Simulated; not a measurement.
# BIrPd: from a guess to a relaxed structure, part 2 of 3

The task: take a trial cell of BIrPd to zero force and stress.

DFT PBE, scalar-relativistic, plane waves, PAW. Earlier steps stand in the parts before.

## 5. Full relaxation

The end of the coarse run is made exact in the group found at a tolerance of 0.06 Å and reduced to its primitive cell.

File input.yaml:

```yaml
crystal:
  lattice:
    - [2.7298782087, 0.0, 0.0]
    - [0.0, 2.7298782087, 0.0]
    - [0.0, 0.0, 5.3224694464]
  atoms:
    - { symbol: B, position: [0.5, 0.5, 0.0579133597] }
    - { symbol: Pd, position: [0.0, 0.0, 0.3781599557] }
    - { symbol: Ir, position: [0.0, 0.0, 0.8757108046] }
basis:
  ecutwfc: 420
kpoints:
  mp_grid: { grid: [16, 16, 10] }
hamiltonian:
  xc: pbe
scf:
  occupations: { method: gaussian, width: 0.1 }
output:
  forces: true
  stress: true
  eigenvalues: true
  write_density: true
  write_potential: true
  elf: true
  volumetric_format: npy
relax:
  adjacent_minimum: "off"
  f_tol: 0.01
  max_steps: 80
  cell: { stress_tol: 0.05 }
```

Started as:

```sh
> dft run input.yaml --threads 1 --pin off --max-ram 2560MiB --backend cpu --events-out ev --progress --plain --runs-dir out
```

Output:

```text
Warning: RAYON_NUM_THREADS=1 ignored (pool sized by the plan → 1); use --threads N
Engine: dft, x86_64-unknown-linux-gnu
Pseudopotentials: kind: paw
Pseudopotential: B, paw, valence charge 3, recommended cutoff 420 eV (normal), B.paw
Pseudopotential: Pd, paw, valence charge 18, recommended cutoff 420 eV (normal), Pd.paw
Pseudopotential: Ir, paw, valence charge 17, recommended cutoff 420 eV (normal), Ir.paw
Functional definition: PBE
  parameter kappa = 0.804
  parameter beta = 0.06672455060314922
  exchange = pbe_x(kappa = kappa, mu = beta*pi^2/3)
  correlation = pbe_c(beta = beta)
Crystal: 3 atoms, lattice volume = 39.664 Å³
Basis set: ecut = 420 eV, 773 PW (Γ), exchange–correlation on 40×40×72 points (8 copies of the dense FFT grid, shifted against one another)
Bands: 23, of which v1, the nominal top of the filled ones, is band 19 counted from 1 (18 counted from 0)
Symmetry: 8 space group operations
Space group: P4mm (ITA 99), of the structure as read, at distance tolerance 3.4e-5 Å
k-points: 270 of 2560 (time reversal used)
Non-local potential: B, projectors of the file, l = 0: 2, l = 1: 2, l = 2: 1
Non-local potential: Pd, projectors of the file, l = 0: 2, l = 1: 2, l = 2: 2, l = 3: 1
Non-local potential: Ir, projectors of the file, l = 0: 3, l = 1: 2, l = 2: 2, l = 3: 1
PAW form: soft (Blöchl's): semilocal exchange-correlation on the pseudo side does not see the compensation charge
PAW one-centre angular grid: B, 110 points (default); XC on 64 Gauss nodes
PAW one-centre angular grid: Pd, 590 points (default); XC on 64 Gauss nodes
PAW one-centre angular grid: Ir, 590 points (default); XC on 64 Gauss nodes
Initial density: superposition of atomic densities (neutral atoms: chi_scale 0, normalization atom), corrected by the library's trained network
Initial wavefunctions: pseudopotential atomic-orbital guess
Functional: x = pbe(κ = 0.804, μ = 0.2195149727645171), c = pbe(β = 0.06672455060314922)
SCF iter   1: F=—  HF=-19063.685277 eV  |F-HF|=—  |Δ(HF+E_count)|=         —  Δρ=9.74e-3  dr2=2.42e-2  ethr=1.77e-3  ⟨swp⟩=5.9  Hψ=25921  notcnv=0
preconditioner: auto → Kerker (q_TF=auto, 2.709 Å⁻¹)  [metal: Δε(μ)=0.005 eV  Ē_g=7.338 eV  σ=0.100 eV  W_gap=0.03  n_scr=16 (ndim 8)  ℏωp=27.7 eV  f_vac=0.000  D(μ)=1.45/eV (n_scr^D=8)]
SCF iter   2: F=—  HF=-19063.683491 eV  |F-HF|=—  |Δ(HF+E_count)|=   1.79e-3  Δρ=5.12e-3  dr2=6.24e-3  ethr=6.37e-5  ⟨swp⟩=1.3  Hψ=8594  notcnv=0
SCF iter   3: F=—  HF=-19063.682974 eV  |F-HF|=—  |Δ(HF+E_count)|=   5.18e-4  Δρ=8.81e-4  dr2=3.57e-4  ethr=1.64e-5  ⟨swp⟩=2.6  Hψ=9219  notcnv=0
SCF iter   4: F=—  HF=-19063.682946 eV  |F-HF|=—  |Δ(HF+E_count)|=   2.78e-5  Δρ=2.20e-4  dr2=5.12e-5  ethr=9.39e-7  ⟨swp⟩=2.4  Hψ=8683  notcnv=0
SCF iter   5: F=—  HF=-19063.682972 eV  |F-HF|=—  |Δ(HF+E_count)|=   2.62e-5  Δρ=5.92e-5  dr2=4.42e-6  ethr=1.35e-7  ⟨swp⟩=1.1  Hψ=6197  notcnv=0
SCF iter   6: F=—  HF=-19063.682972 eV  |F-HF|=—  |Δ(HF+E_count)|=   5.30e-7  Δρ=1.67e-5  dr2=1.72e-7  ethr=1.16e-8  ⟨swp⟩=2.3  Hψ=8449  notcnv=0
SCF iter   7: F=-19063.682972 eV  HF=-19063.682972 eV  |F-HF|=4.87e-10  |Δ(HF+E_count)|=   7.39e-9  Δρ=4.07e-6  dr2=3.68e-9  ethr=2.63e-10  ⟨swp⟩=8.6  Hψ=38131  notcnv=0
SCF 1 converged in 7 iterations: F = -19063.682972 eV  dr2 = 3.68e-9
relax step   1: F+E_penalty+E_count = -19063.68297160 eV  Δ(F+E_penalty+E_count) = +0.000e0 eV  max|allowed force component| = 1.428e-1 eV/Å  Δτ_max = 0.0000 Å  P = +0.177 GPa  Ω = 39.664 Å³  (7 SCF iters, dr2 threshold 1.00e-7 eV, accepted)
Crystal: 3 atoms, lattice volume = 39.560 Å³
Initial density: handed on by an earlier stage of this run
Initial wavefunctions: those handed on with the density
iter 1 solved again at ethr=5.78e-6 eV; its pass at ethr=3.10e-3 eV (dr2=2.20e-3 eV) is discarded
SCF iter   1: F=—  HF=-19063.683983 eV  |F-HF|=—  |Δ(HF+E_count)|=         —  Δρ=1.74e-3  dr2=2.21e-3  ethr=5.78e-6  ⟨swp⟩=2.2  Hψ=29983  notcnv=0
preconditioner: auto → Kerker (q_TF=auto, 2.710 Å⁻¹)  [metal: Δε(μ)=0.004 eV  Ē_g=7.308 eV  σ=0.100 eV  W_gap=0.02  n_scr=16 (ndim 8)  ℏωp=27.7 eV  f_vac=0.000  D(μ)=1.60/eV (n_scr^D=16)]
SCF iter   2: F=—  HF=-19063.683828 eV  |F-HF|=—  |Δ(HF+E_count)|=   1.55e-4  Δρ=8.67e-4  dr2=6.59e-4  ethr=5.78e-6  ⟨swp⟩=1.0  Hψ=6210  notcnv=0
SCF iter   3: F=—  HF=-19063.683756 eV  |F-HF|=—  |Δ(HF+E_count)|=   7.21e-5  Δρ=2.11e-4  dr2=6.66e-5  ethr=1.73e-6  ⟨swp⟩=1.0  Hψ=6210  notcnv=0
SCF iter   4: F=—  HF=-19063.683780 eV  |F-HF|=—  |Δ(HF+E_count)|=   2.37e-5  Δρ=7.66e-5  dr2=4.26e-6  ethr=1.75e-7  ⟨swp⟩=1.1  Hψ=6232  notcnv=0
iter 5 did not close the SCF: its close was put off for the readings that it lacked (scf_convergence_deferred on its scf_iter line)
SCF iter   5: F=-19063.683778 eV  HF=-19063.683779 eV  |F-HF|=1.95e-7  |Δ(HF+E_count)|=   1.27e-6  Δρ=2.55e-5  dr2=2.92e-7  ethr=1.12e-8  ⟨swp⟩=2.0  Hψ=8877  notcnv=0
SCF iter   6: F=-19063.683779 eV  HF=-19063.683779 eV  |F-HF|=1.95e-9  |Δ(HF+E_count)|=   2.93e-8  Δρ=5.78e-6  dr2=1.00e-8  ethr=7.68e-10  ⟨swp⟩=6.3  Hψ=40647  notcnv=0
SCF 2 converged in 6 iterations: F = -19063.683779 eV  dr2 = 1.00e-8
relax step   2: F+E_penalty+E_count = -19063.68377856 eV  Δ(F+E_penalty+E_count) = -8.070e-4 eV  max|allowed force component| = 5.498e-2 eV/Å  Δτ_max = 0.0068 Å  P = +0.243 GPa  Ω = 39.560 Å³  energy of the carried Pulay correction = +7.661e-5 eV  (6 SCF iters, dr2 threshold 3.00e-7 eV, accepted)
Crystal: 3 atoms, lattice volume = 39.619 Å³
iter 1 solved again at ethr=9.85e-7 eV; its pass at ethr=3.10e-3 eV (dr2=3.74e-4 eV) is discarded
SCF iter   1: F=—  HF=-19063.684112 eV  |F-HF|=—  |Δ(HF+E_count)|=         —  Δρ=7.07e-4  dr2=3.77e-4  ethr=9.85e-7  ⟨swp⟩=2.0  Hψ=29217  notcnv=0
preconditioner: auto → Kerker (q_TF=auto, 2.709 Å⁻¹)  [metal: Δε(μ)=0.012 eV  Ē_g=7.304 eV  σ=0.100 eV  W_gap=0.07  n_scr=16 (ndim 8)  ℏωp=27.7 eV  f_vac=0.000  D(μ)=1.62/eV (n_scr^D=16)]
SCF iter   2: F=—  HF=-19063.684087 eV  |F-HF|=—  |Δ(HF+E_count)|=   2.42e-5  Δρ=3.85e-4  dr2=1.44e-4  ethr=9.85e-7  ⟨swp⟩=1.0  Hψ=6210  notcnv=0
SCF iter   3: F=—  HF=-19063.684100 eV  |F-HF|=—  |Δ(HF+E_count)|=   1.30e-5  Δρ=7.65e-5  dr2=1.01e-5  ethr=3.78e-7  ⟨swp⟩=1.0  Hψ=6215  notcnv=0
SCF iter   4: F=—  HF=-19063.684099 eV  |F-HF|=—  |Δ(HF+E_count)|=   1.76e-6  Δρ=3.67e-5  dr2=7.85e-7  ethr=2.67e-8  ⟨swp⟩=1.1  Hψ=6235  notcnv=0
iter 5 did not close the SCF: its close was put off for the readings that it lacked (scf_convergence_deferred on its scf_iter line)
SCF iter   5: F=-19063.684098 eV  HF=-19063.684099 eV  |F-HF|=1.33e-8  |Δ(HF+E_count)|=   2.20e-7  Δρ=1.13e-5  dr2=3.50e-8  ethr=2.07e-9  ⟨swp⟩=2.0  Hψ=9242  notcnv=0
SCF iter   6: F=-19063.684099 eV  HF=-19063.684099 eV  |F-HF|=3.27e-10  |Δ(HF+E_count)|=   1.66e-9  Δρ=2.10e-6  dr2=1.49e-9  ethr=9.21e-11  ⟨swp⟩=5.7  Hψ=37436  notcnv=0
SCF 3 converged in 6 iterations: F = -19063.684099 eV  dr2 = 1.49e-9
relax step   3: F+E_penalty+E_count = -19063.68409851 eV  Δ(F+E_penalty+E_count) = -3.200e-4 eV  max|allowed force component| = 2.405e-2 eV/Å  Δτ_max = 0.0032 Å  P = -0.074 GPa  Ω = 39.619 Å³  energy of the carried Pulay correction = +3.339e-5 eV  (6 SCF iters, dr2 threshold 3.00e-7 eV, accepted)
Crystal: 3 atoms, lattice volume = 39.567 Å³
iter 1 solved again at ethr=6.84e-7 eV; its pass at ethr=3.10e-3 eV (dr2=2.60e-4 eV) is discarded
SCF iter   1: F=—  HF=-19063.684219 eV  |F-HF|=—  |Δ(HF+E_count)|=         —  Δρ=6.94e-4  dr2=2.71e-4  ethr=6.84e-7  ⟨swp⟩=1.4  Hψ=24404  notcnv=0
preconditioner: auto → Kerker (q_TF=auto, 2.710 Å⁻¹)  [metal: Δε(μ)=0.011 eV  Ē_g=7.308 eV  σ=0.100 eV  W_gap=0.06  n_scr=16 (ndim 8)  ℏωp=27.7 eV  f_vac=0.000  D(μ)=1.65/eV (n_scr^D=16)]
SCF iter   2: F=—  HF=-19063.684194 eV  |F-HF|=—  |Δ(HF+E_count)|=   2.53e-5  Δρ=3.33e-4  dr2=6.50e-5  ethr=6.84e-7  ⟨swp⟩=1.0  Hψ=6210  notcnv=0
SCF iter   3: F=—  HF=-19063.684219 eV  |F-HF|=—  |Δ(HF+E_count)|=   2.48e-5  Δρ=6.78e-5  dr2=4.18e-6  ethr=1.71e-7  ⟨swp⟩=1.0  Hψ=6212  notcnv=0
SCF iter   4: F=—  HF=-19063.684218 eV  |F-HF|=—  |Δ(HF+E_count)|=   1.24e-6  Δρ=1.51e-5  dr2=1.57e-7  ethr=1.10e-8  ⟨swp⟩=1.5  Hψ=6788  notcnv=0
iter 5 did not close the SCF: its close was put off for the readings that it lacked (scf_convergence_deferred on its scf_iter line)
SCF iter   5: F=-19063.684218 eV  HF=-19063.684218 eV  |F-HF|=1.89e-8  |Δ(HF+E_count)|=   1.90e-8  Δρ=4.41e-6  dr2=2.19e-8  ethr=4.12e-10  ⟨swp⟩=2.2  Hψ=8693  notcnv=0
SCF iter   6: F=-19063.684218 eV  HF=-19063.684218 eV  |F-HF|=1.46e-9  |Δ(HF+E_count)|=   1.94e-9  Δρ=1.23e-6  dr2=1.82e-9  ethr=5.76e-11  ⟨swp⟩=6.0  Hψ=34402  notcnv=0
SCF 4 converged in 6 iterations: F = -19063.684218 eV  dr2 = 1.82e-9
relax step   4: F+E_penalty+E_count = -19063.68421768 eV  Δ(F+E_penalty+E_count) = -1.192e-4 eV  max|allowed force component| = 1.660e-2 eV/Å  Δτ_max = 0.0032 Å  P = +0.088 GPa  Ω = 39.567 Å³  energy of the carried Pulay correction = +7.173e-5 eV  (6 SCF iters, dr2 threshold 3.61e-8 eV, accepted)
Crystal: 3 atoms, lattice volume = 39.574 Å³
iter 1 solved again at ethr=5.61e-8 eV; its pass at ethr=3.10e-3 eV (dr2=2.13e-5 eV) is discarded
SCF iter   1: F=—  HF=-19063.684191 eV  |F-HF|=—  |Δ(HF+E_count)|=         —  Δρ=2.50e-4  dr2=2.17e-5  ethr=5.61e-8  ⟨swp⟩=2.0  Hψ=25084  notcnv=0
preconditioner: auto → Kerker (q_TF=auto, 2.710 Å⁻¹)  [metal: Δε(μ)=0.012 eV  Ē_g=7.306 eV  σ=0.100 eV  W_gap=0.07  n_scr=16 (ndim 8)  ℏωp=27.7 eV  f_vac=0.000  D(μ)=1.67/eV (n_scr^D=16)]
SCF iter   2: F=—  HF=-19063.684223 eV  |F-HF|=—  |Δ(HF+E_count)|=   3.14e-5  Δρ=1.39e-4  dr2=7.78e-6  ethr=5.61e-8  ⟨swp⟩=1.0  Hψ=6210  notcnv=0
SCF iter   3: F=—  HF=-19063.684221 eV  |F-HF|=—  |Δ(HF+E_count)|=   1.89e-6  Δρ=1.99e-5  dr2=4.88e-7  ethr=2.05e-8  ⟨swp⟩=2.2  Hψ=7953  notcnv=0
SCF iter   4: F=—  HF=-19063.684221 eV  |F-HF|=—  |Δ(HF+E_count)|=   9.08e-8  Δρ=8.53e-6  dr2=8.72e-8  ethr=1.28e-9  ⟨swp⟩=2.3  Hψ=8766  notcnv=0
iter 5 did not close the SCF: its close was put off for the readings that it lacked (scf_convergence_deferred on its scf_iter line)
SCF iter   5: F=-19063.684221 eV  HF=-19063.684221 eV  |F-HF|=2.01e-9  |Δ(HF+E_count)|=   1.01e-8  Δρ=1.90e-6  dr2=3.05e-9  ethr=2.29e-10  ⟨swp⟩=1.0  Hψ=6214  notcnv=0
SCF iter   6: F=-19063.684221 eV  HF=-19063.684221 eV  |F-HF|=6.18e-11  |Δ(HF+E_count)|=  3.53e-10  Δρ=4.74e-7  dr2=1.64e-10  ethr=8.03e-12  ⟨swp⟩=5.2  Hψ=33738  notcnv=0
SCF 5 converged in 6 iterations: F = -19063.684221 eV  dr2 = 1.64e-10
relax step   5: F+E_penalty+E_count = -19063.68422084 eV  Δ(F+E_penalty+E_count) = -3.160e-6 eV  max|allowed force component| = 1.677e-2 eV/Å  Δτ_max = 0.0018 Å  P = -0.088 GPa  Ω = 39.574 Å³  energy of the carried Pulay correction = +6.647e-5 eV  (6 SCF iters, dr2 threshold 3.61e-8 eV, accepted)
Crystal: 3 atoms, lattice volume = 39.565 Å³
iter 1 solved again at ethr=2.14e-8 eV; its pass at ethr=3.10e-3 eV (dr2=8.14e-6 eV) is discarded
SCF iter   1: F=—  HF=-19063.684204 eV  |F-HF|=—  |Δ(HF+E_count)|=         —  Δρ=1.05e-4  dr2=8.55e-6  ethr=2.14e-8  ⟨swp⟩=2.6  Hψ=28790  notcnv=0
preconditioner: auto → Kerker (q_TF=auto, 2.710 Å⁻¹)  [metal: Δε(μ)=0.012 eV  Ē_g=7.308 eV  σ=0.100 eV  W_gap=0.07  n_scr=16 (ndim 8)  ℏωp=27.7 eV  f_vac=0.000  D(μ)=1.66/eV (n_scr^D=16)]
SCF iter   2: F=—  HF=-19063.684237 eV  |F-HF|=—  |Δ(HF+E_count)|=   3.39e-5  Δρ=5.86e-5  dr2=3.39e-6  ethr=2.14e-8  ⟨swp⟩=1.0  Hψ=6210  notcnv=0
SCF iter   3: F=—  HF=-19063.684237 eV  |F-HF|=—  |Δ(HF+E_count)|=   6.26e-7  Δρ=1.10e-5  dr2=1.99e-7  ethr=8.93e-9  ⟨swp⟩=1.9  Hψ=6925  notcnv=0
iter 4 did not close the SCF: its close was put off for the readings that it lacked (scf_convergence_deferred on its scf_iter line)
SCF iter   4: F=-19063.684237 eV  HF=-19063.684237 eV  |F-HF|=1.06e-8  |Δ(HF+E_count)|=   3.66e-8  Δρ=4.43e-6  dr2=1.42e-8  ethr=5.24e-10  ⟨swp⟩=1.4  Hψ=6453  notcnv=0
iter 5 did not close the SCF: its close was put off for the readings that it lacked (scf_convergence_deferred on its scf_iter line)
SCF iter   5: F=-19063.684237 eV  HF=-19063.684237 eV  |F-HF|=9.86e-10  |Δ(HF+E_count)|=   3.24e-9  Δρ=1.35e-6  dr2=1.37e-9  ethr=3.74e-11  ⟨swp⟩=2.1  Hψ=8930  notcnv=0
SCF iter   6: F=-19063.684237 eV  HF=-19063.684237 eV  |F-HF|=7.28e-12  |Δ(HF+E_count)|=  1.49e-10  Δρ=2.66e-7  dr2=3.68e-11  ethr=3.60e-12  ⟨swp⟩=5.3  Hψ=31198  notcnv=0
SCF 6 converged in 6 iterations: F = -19063.684237 eV  dr2 = 3.68e-11
relax step   6: F+E_penalty+E_count = -19063.68423674 eV  Δ(F+E_penalty+E_count) = -1.590e-5 eV  max|allowed force component| = 1.166e-4 eV/Å  Δτ_max = 0.0005 Å  P = +0.000 GPa  Ω = 39.565 Å³  energy of the carried Pulay correction = +7.310e-5 eV  (6 SCF iters, dr2 threshold 4.12e-8 eV, accepted)
Initial wavefunctions: pseudopotential atomic-orbital guess (no wavefunctions were taken with the density)
iter 1 solved again at ethr=5.10e-8 eV; its pass at ethr=3.10e-3 eV (dr2=1.94e-5 eV) is discarded
SCF iter   1: F=—  HF=-19063.684130 eV  |F-HF|=—  |Δ(HF+E_count)|=         —  Δρ=1.05e-5  dr2=7.16e-9  ethr=5.10e-8  ⟨swp⟩=4.1  Hψ=42922  notcnv=0
preconditioner: auto → Kerker (q_TF=auto, 2.710 Å⁻¹)  [metal: Δε(μ)=0.012 eV  Ē_g=7.309 eV  σ=0.100 eV  W_gap=0.07  n_scr=16 (ndim 8)  ℏωp=27.7 eV  f_vac=0.000  D(μ)=1.66/eV (n_scr^D=16)]
SCF iter   2: F=—  HF=-19063.684163 eV  |F-HF|=—  |Δ(HF+E_count)|=   3.27e-5  Δρ=5.33e-6  dr2=2.11e-9  ethr=1.88e-11  ⟨swp⟩=2.9  Hψ=13006  notcnv=0
SCF iter   3: F=—  HF=-19063.684163 eV  |F-HF|=—  |Δ(HF+E_count)|=   2.47e-9  Δρ=1.12e-6  dr2=8.44e-11  ethr=5.55e-12  ⟨swp⟩=2.6  Hψ=10904  notcnv=0
iter 4 did not close the SCF: its close was put off for the readings that it lacked (scf_convergence_deferred on its scf_iter line)
SCF iter   4: F=-19063.684163 eV  HF=-19063.684163 eV  |F-HF|=0.00e0  |Δ(HF+E_count)|=  1.46e-10  Δρ=1.80e-7  dr2=8.78e-12  ethr=1.00e-12  ⟨swp⟩=1.0  Hψ=6210  notcnv=0
iter 5 did not close the SCF: its close was put off for the readings that it lacked (scf_convergence_deferred on its scf_iter line)
SCF iter   5: F=-19063.684163 eV  HF=-19063.684163 eV  |F-HF|=0.00e0  |Δ(HF+E_count)|=  7.28e-12  Δρ=3.51e-8  dr2=1.79e-12  ethr=1.00e-12  ⟨swp⟩=1.0  Hψ=6210  notcnv=0
iter 6 did not close the SCF: its close was put off for the readings that it lacked (scf_convergence_deferred on its scf_iter line)
SCF iter   6: F=-19063.684163 eV  HF=-19063.684163 eV  |F-HF|=7.28e-12  |Δ(HF+E_count)|=    0.00e0  Δρ=1.06e-8  dr2=9.82e-14  ethr=1.00e-12  ⟨swp⟩=1.0  Hψ=6210  notcnv=0
iter 7 did not close the SCF: its close was put off for the readings that it lacked (scf_convergence_deferred on its scf_iter line)
SCF iter   7: F=-19063.684163 eV  HF=-19063.684163 eV  |F-HF|=3.64e-12  |Δ(HF+E_count)|=    0.00e0  Δρ=2.26e-9  dr2=1.99e-15  ethr=1.00e-12  ⟨swp⟩=1.0  Hψ=6210  notcnv=0
SCF iter   8: F=-19063.684163 eV  HF=-19063.684163 eV  |F-HF|=3.64e-12  |Δ(HF+E_count)|=  3.64e-12  Δρ=6.18e-10  dr2=1.34e-16  ethr=1.00e-12  ⟨swp⟩=2.1  Hψ=16431  notcnv=0
SCF 7 converged in 8 iterations: F = -19063.684163 eV  dr2 = 1.34e-16
relax step   7: F+E_penalty+E_count = -19063.68416321 eV  Δ(F+E_penalty+E_count) = +7.353e-5 eV  max|allowed force component| = 1.155e-4 eV/Å  Δτ_max = 0.0000 Å  P = +0.001 GPa  Ω = 39.565 Å³  stress off target by 1.32e-3 GPa  SCF on the basis re-selected at this cell (its energy is not comparable with the rows above)  (8 SCF iters)
basis re-selected at this cell: Δ(F+E_penalty+E_count) = +7.353e-5 eV, ΔP = +0.000 GPa vs the last step (what re-selecting the basis moved, of the pressure what is left beyond the Pulay correction that the steps carried, after the strain that the cell walked since its last selection, with what the two solves' SCF thresholds leave and, on support functions, any second-order correction that the steps lacked; it is no measure of the basis error at this ecutwfc). This SCF's stress stands 1.32e-3 GPa from its target on what of the cell is left free (relax.cell.stress_tol is 5.00e-2 GPa) and its largest allowed force component is 1.16e-4 eV/Å (relax.f_tol is 1.00e-2 eV/Å): within both
SCF converged after 8 iterations
Free energy (F): -19063.684163 eV
Harris-Foulkes:  -19063.684163 eV  (|F-HF|=3.64e-12)
Internal energy: -19063.675868 eV  (E = F + TS)
E sigma→0 (E₀):  -19063.680016 eV
Entropy (-TS):   -0.008295 eV (-2.765 meV/atom)
Fermi energy:    17.871085 eV
--- Per-component energies (eV) ---
  E_band       = -345.568525
  E_kinetic    = 1183.411745
  E_local      = -3550.063194  (includes V_loc(G=0)·N_el)
  E_nonlocal   = 301.869014
  E_hartree    = 1416.393054
  E_xc         = -467.924507
  E_vxc        = -548.780546  (∫ρ·V_xc dr)
  E_paw        = -13052.707272  (= ΣΔE_a)
  E_vpaw       = -564.791907  (= ΣTr[D̂ρ^β])
  E_aug_tail   = 0.000257  (compensation charges beyond the density's cutoff)
  E_ewald      = -4894.654965
  E_smearing   = -0.008295  (= −TS)
  E_closure    = 0.000000  (closes the sum)
  Σ components = -19063.684163   (vs F -19063.684163, Δ=0.00e0)
--- Forces (eV/Å), atoms counted from 1 ---
  atom   1  B     -0.00000000     0.00000000    -0.00003682
  atom   2  Pd    -0.00000000     0.00000000    -0.00007876
  atom   3  Ir     0.00000000     0.00000000     0.00011552
  max |Σ_I F_I| component: 5.95e-8 eV/Å
--- Stress (GPa, compression-positive) ---
        0.001318       0.000000      -0.000000
        0.000000       0.001318      -0.000000
       -0.000000      -0.000000      -0.000812
  P = ⅓ Tr σ = 0.0006 GPa (0.006 kbar)
--- Band table (eV; the first three rows and the last of 270) ---
  k-point 0: bands = ["-74.1778", "-66.3401", "-32.1931", "-31.9170", "-31.9170", "-30.9860", "-30.9599", "-30.9599", "6.3900", "11.1627", "12.4291", "13.1327", "13.7809", "15.0142", "15.0142", "15.2386", "17.1781", "17.4474", "17.4474", "17.9221", "20.8702", "23.0660", "23.0660"]
  k-point 1: bands = ["-74.1778", "-66.3401", "-32.1898", "-31.9170", "-31.9170", "-30.9898", "-30.9600", "-30.9600", "6.4112", "11.1386", "12.4354", "13.1498", "13.7719", "15.0527", "15.0527", "15.2134", "17.1797", "17.3755", "17.3755", "17.9202", "20.9281", "23.1137", "23.1137"]
  k-point 2: bands = ["-74.1778", "-66.3401", "-32.1811", "-31.9169", "-31.9169", "-30.9997", "-30.9601", "-30.9601", "6.4681", "11.0683", "12.4524", "13.2233", "13.7480", "15.1142", "15.1641", "15.1641", "17.1794", "17.1794", "17.1839", "17.9154", "21.1247", "23.2362", "23.2362"]
  k-point 269: bands = ["-74.1358", "-66.2999", "-32.1281", "-32.1281", "-32.1119", "-31.3252", "-31.3252", "-30.9429", "9.4305", "11.8514", "11.8514", "12.7539", "14.6904", "14.6904", "15.6056", "16.1351", "18.1670", "19.6826", "19.8603", "20.1935", "20.1935", "24.2185", "24.2185"]
--- Relaxed structure (6 steps of the walk, 6 accepted, 1 SCFs on fresh bases) ---
  F+E_penalty+E_count = -19063.68416321 eV   max|allowed force component| = 1.155e-4 eV/Å   (the final SCF, on the basis selected at the relaxed cell)
  cell:  # Å, volume = 39.5648 Å³
    - [2.730759596887596, 6.32073681295928e-33, -1.5989638544106075e-18]
    - [6.32073681295928e-33, 2.730759596887596, 2.40496327517475e-32]
    - [-3.1175149989754324e-18, 4.6889797174971247e-32, 5.3056872081372415]
  atoms:
    - { symbol: B, position: [0.5, 0.5, 0.0594410099864473] }
    - { symbol: Pd, position: [-3.827579973002047e-20, -6.63170298936568e-33, 0.37805891273310605] }
    - { symbol: Ir, position: [-5.404090728443798e-19, 5.785102607744528e-33, 0.8742841972804465] }
```

It took 98 s on 1 thread of Intel Xeon Platinum 8488C (Sapphire Rapids), shared host; peak memory 0.58 GiB.

Relaxation path:

| step | E - E(step 1) (eV/cell) | largest force component (eV/Å) | pressure (GPa) | volume (Å³) |
| --- | --- | --- | --- | --- |
| 1 | 0.0000 | 0.1428 | 0.18 | 39.66 |
| 2 | -0.0008 | 0.0550 | 0.24 | 39.56 |
| 3 | -0.0011 | 0.0240 | -0.07 | 39.62 |
| 4 | -0.0012 | 0.0166 | 0.09 | 39.57 |
| 5 | -0.0012 | 0.0168 | -0.09 | 39.57 |
| 6 | -0.0013 | 0.0001 | 0.00 | 39.56 |
| 7 | -0.0012 | 0.0001 | 0.00 | 39.56 |

Step 1 is the start. Step 7 repeats the geometry before it on a plane-wave basis chosen anew for that cell, so its energy need not be comparable with the rows above.

|  | before | after | change |
| --- | --- | --- | --- |
| a (Å) | 2.730 | 2.731 | 0.0 % |
| b (Å) | 2.730 | 2.731 | 0.0 % |
| c (Å) | 5.322 | 5.306 | -0.3 % |
| volume (Å³/atom) | 13.22 | 13.19 | -0.3 % |
| shortest distance (Å) | 2.160 | 2.166 | +0.3 % |
| space group (0.01 Å) | P4mm | P4mm | same |

Forces and stress were held to the start's 8 operations: a distortion of lower symmetry was not tested.

Density in a lattice plane of the grid's cell (edges 2.73 and 5.31 Å, at 0.000 of the third edge), which holds Pd and Ir.

Ten even steps from ' ' (0.12 e/Å³) to '@' (13.53 e/Å³):
```
++==--..          ..--==
****==::          ::==**
****==::          ::==**
++++--..          ..--++
::::..              ..::
                        
                        
                        
                        
--::..              ..::
##**==..          ..==**
@@@@**::          ::**@@
@@%%**::          ::**%%
##**--..          ..--**
::::..              ..::
                        
                        
                        
                        
::::..              ..::
```
Columns run along the first of these edges and rows up along the second, over one cell in 12 and 20 even steps from the bottom left corner. Atoms in the plane (fractional): Pd at (1.00, 0.38), Ir at (1.00, 0.87).

ELF in the same plane.

Ten even steps from '0' (0.16) to '9' (0.65):
```
999621212699
479732323797
379832423897
899733433799
887423332478
433222222233
332211111223
221100000112
322100000122
665310001356
567620002676
246631013664
246630003664
677520002577
555300000355
221000000012
111000000011
222111111122
332211111223
886312221368
```
Columns run along the first of these edges and rows up along the second, over one cell in 12 and 20 even steps from the bottom left corner. Atoms in the plane (fractional): Pd at (1.00, 0.38), Ir at (1.00, 0.87).

Both are smooth fields of the valence electrons: close to the nuclei they are not physical.

Maxima of ELF outside the ion cores: 0.70 on the B–Ir line, 0.8 Å from B; 0.59 beside B, off the lines to its neighbours, 0.9 Å from B.

(Continued in part 3 of 3.)
